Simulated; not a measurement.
# An S vacancy in rocksalt PbS, 63 atoms, charge +2, part 2 of 2

PAW.

## (5) Single point with HSE06

Contents of in.yaml:

```yaml
crystal:
  lattice:
    - [11.800000, 0.000000, 0.000000]
    - [0.000000, 11.800000, 0.000000]
    - [0.000000, 0.000000, 11.800000]
  atoms:
    - { symbol: S, position: [0.249110, 0.996574, 0.000467] }
    - { symbol: S, position: [0.249675, 0.978774, 0.500452] }
    - { symbol: S, position: [0.253994, 0.496413, 0.003734] }
    - { symbol: S, position: [0.748759, 0.002094, 0.999153] }
    - { symbol: S, position: [0.748349, 0.002629, 0.499132] }
    - { symbol: S, position: [0.754049, 0.501691, 0.000522] }
    - { symbol: S, position: [0.773446, 0.500934, 0.499673] }
    - { symbol: S, position: [0.996185, 0.249514, 0.000481] }
    - { symbol: S, position: [0.977820, 0.249917, 0.500468] }
    - { symbol: S, position: [0.001511, 0.749160, 0.999227] }
    - { symbol: S, position: [0.002248, 0.748666, 0.499209] }
    - { symbol: S, position: [0.496039, 0.254570, 0.003937] }
    - { symbol: S, position: [0.374805, 0.375258, 0.537072] }
    - { symbol: S, position: [0.501103, 0.754629, 0.000457] }
    - { symbol: S, position: [0.500661, 0.774379, 0.499570] }
    - { symbol: S, position: [0.998427, 0.998792, 0.250462] }
    - { symbol: S, position: [0.998200, 0.998575, 0.749187] }
    - { symbol: S, position: [0.006354, 0.498113, 0.249872] }
    - { symbol: S, position: [0.006936, 0.497420, 0.748919] }
    - { symbol: S, position: [0.497774, 0.006574, 0.249989] }
    - { symbol: S, position: [0.497055, 0.007470, 0.749076] }
    - { symbol: S, position: [0.506865, 0.507015, 0.262323] }
    - { symbol: S, position: [0.507402, 0.507927, 0.763393] }
    - { symbol: S, position: [0.245199, 0.245312, 0.257738] }
    - { symbol: S, position: [0.242858, 0.243439, 0.761548] }
    - { symbol: S, position: [0.252620, 0.745483, 0.247723] }
    - { symbol: S, position: [0.254205, 0.743752, 0.746526] }
    - { symbol: S, position: [0.745279, 0.252899, 0.247691] }
    - { symbol: S, position: [0.743117, 0.254792, 0.746514] }
    - { symbol: S, position: [0.752118, 0.752425, 0.249740] }
    - { symbol: S, position: [0.752962, 0.753564, 0.748388] }
    - { symbol: Pb, position: [0.997176, 0.997678, 0.998459] }
    - { symbol: Pb, position: [0.992584, 0.993172, 0.499528] }
    - { symbol: Pb, position: [0.002144, 0.499949, 0.997789] }
    - { symbol: Pb, position: [0.003357, 0.499813, 0.498621] }
    - { symbol: Pb, position: [0.499420, 0.002678, 0.997698] }
    - { symbol: Pb, position: [0.499421, 0.004272, 0.498422] }
    - { symbol: Pb, position: [0.505568, 0.506090, 0.002424] }
    - { symbol: Pb, position: [0.531693, 0.532459, 0.498690] }
    - { symbol: Pb, position: [0.243386, 0.244049, 0.999863] }
    - { symbol: Pb, position: [0.218284, 0.219075, 0.490573] }
    - { symbol: Pb, position: [0.250408, 0.747410, 0.996919] }
    - { symbol: Pb, position: [0.250670, 0.748105, 0.499217] }
    - { symbol: Pb, position: [0.746731, 0.250811, 0.997043] }
    - { symbol: Pb, position: [0.747153, 0.250899, 0.499085] }
    - { symbol: Pb, position: [0.752490, 0.752831, 0.998868] }
    - { symbol: Pb, position: [0.757422, 0.757887, 0.499722] }
    - { symbol: Pb, position: [0.246898, 0.992701, 0.244129] }
    - { symbol: Pb, position: [0.248322, 0.993487, 0.754401] }
    - { symbol: Pb, position: [0.252233, 0.496126, 0.240845] }
    - { symbol: Pb, position: [0.263276, 0.487948, 0.742895] }
    - { symbol: Pb, position: [0.747901, 0.001257, 0.246505] }
    - { symbol: Pb, position: [0.748110, 0.003474, 0.750868] }
    - { symbol: Pb, position: [0.754932, 0.502848, 0.244817] }
    - { symbol: Pb, position: [0.757955, 0.503156, 0.754091] }
    - { symbol: Pb, position: [0.991993, 0.247380, 0.244197] }
    - { symbol: Pb, position: [0.992840, 0.248832, 0.754462] }
    - { symbol: Pb, position: [0.000794, 0.748493, 0.246558] }
    - { symbol: Pb, position: [0.003101, 0.748565, 0.750882] }
    - { symbol: Pb, position: [0.495361, 0.252961, 0.241176] }
    - { symbol: Pb, position: [0.487527, 0.263807, 0.743085] }
    - { symbol: Pb, position: [0.502342, 0.755611, 0.244787] }
    - { symbol: Pb, position: [0.502796, 0.758533, 0.754050] }
  symmetry: { detect: false }
kpoints:
  mp_grid: { grid: [1, 1, 1], shift: [0.25, 0.25, 0.25] }
hamiltonian:
  xc: hse06
total_charge: 2
scf:
  occupations: { method: fermi_dirac, width: 0.01 }
output:
  forces: true
  eigenvalues: true
  populations: true
  charged_corrections: { epsilon: 170 }
  eigenstates: { kpoints: [[0.25, 0.25, 0.25]], e_range: [-6.0, 6.0], localisation: true }
```

Run with:

```bash
> dft run in.yaml --threads 8 --pin off --max-ram 118750MiB --runs-dir r --events-out ev --progress --plain --backend cuda --devices 0, --max-vram 170GiB
```

The log of this run was not kept. Its report gave:

| item | value |
| --- | --- |
| plane waves | 31967 |
| k points | 1 |
| bands | 380 |
| electrons | 632 |
| SCF iterations | 24 |
| outer exchange loops | 3 |
| free energy (eV) | -409150.7317 |
| E at zero smearing (eV) | -409150.7317 |
| Fermi energy (eV) | 8.464 |
| largest force (eV/Å) | 0.139 on atom 9 |
| monopole term (eV) | 0.041 |

Wall time 30 s (1 × NVIDIA GB200 with 8 threads of Arm Neoverse-V2, shared host); peak host memory 4.9 GiB.

At the single k point (¼, ¼, ¼) the filled levels end at 7.706 eV and the empty ones begin at 9.221 eV, a spacing of 1.52 eV.

The states next to the gap (eigenstates.tsv), from the top filled level:

| level (eV) | spin | filling | atoms sharing it | main element | its share | largest atom |
| --- | --- | --- | --- | --- | --- | --- |
| -0.54 | both | 2.00 | 46.3 | S | 0.64 | – |
| -0.37 | both | 2.00 | 45.2 | S | 0.71 | – |
| -0.27 | both | 2.00 | 45.5 | S | 0.65 | – |
| -0.22 | both | 2.00 | 44.4 | S | 0.72 | – |
| -0.15 | both | 2.00 | 44.8 | S | 0.71 | – |
| 0.00 | both | 2.00 | 47.2 | S | 0.69 | – |
| 1.52 | both | 0.00 | 17.0 | Pb | 0.65 | Pb41 (0.10) |
| 1.93 | both | 0.00 | 28.2 | Pb | 0.60 | – |

## (6) Results

This closing draws on all 2 parts.

| level | time | top filled to lowest empty (eV) |
| --- | --- | --- |
| PBEsol, relaxation | 4 s (GPU) | 0.74 |
| HSE06 | 30 s (GPU) | 1.21 |
| HSE06, at the band's top | 30 s (GPU) | 1.52 |

```
                   quantity                             value
                 relaxation  5 recorded steps, 0.56 eV gained
              largest shift    0.23 Å (Pb51 and others alike)
barrier forwards, backwards                     0.87, 0.87 eV
                       jump                       S by 4.14 Å
            band iterations                                13
    top less start by HSE06                           0.90 eV
```

**What this shows.** Relaxation gains 0.56 eV, with shifts up to 0.23 Å (Pb51 and others alike). The PBEsol barrier is 0.87 eV forwards and 0.87 eV back, about 34 times kT at 300 K, without charge corrections. The cell's size and k points aren't converged for it. The program's check left the order of the top open. On the same two geometries HSE06 gives 0.90 eV. At the same k points, PBEsol gives a spacing 0.46 eV smaller than the 1.21 eV of HSE06. In a defect cell this spacing can involve defect levels, so it need not be the gap. Spin–orbit coupling is left out, which matters for the band edges of the heavier elements here.
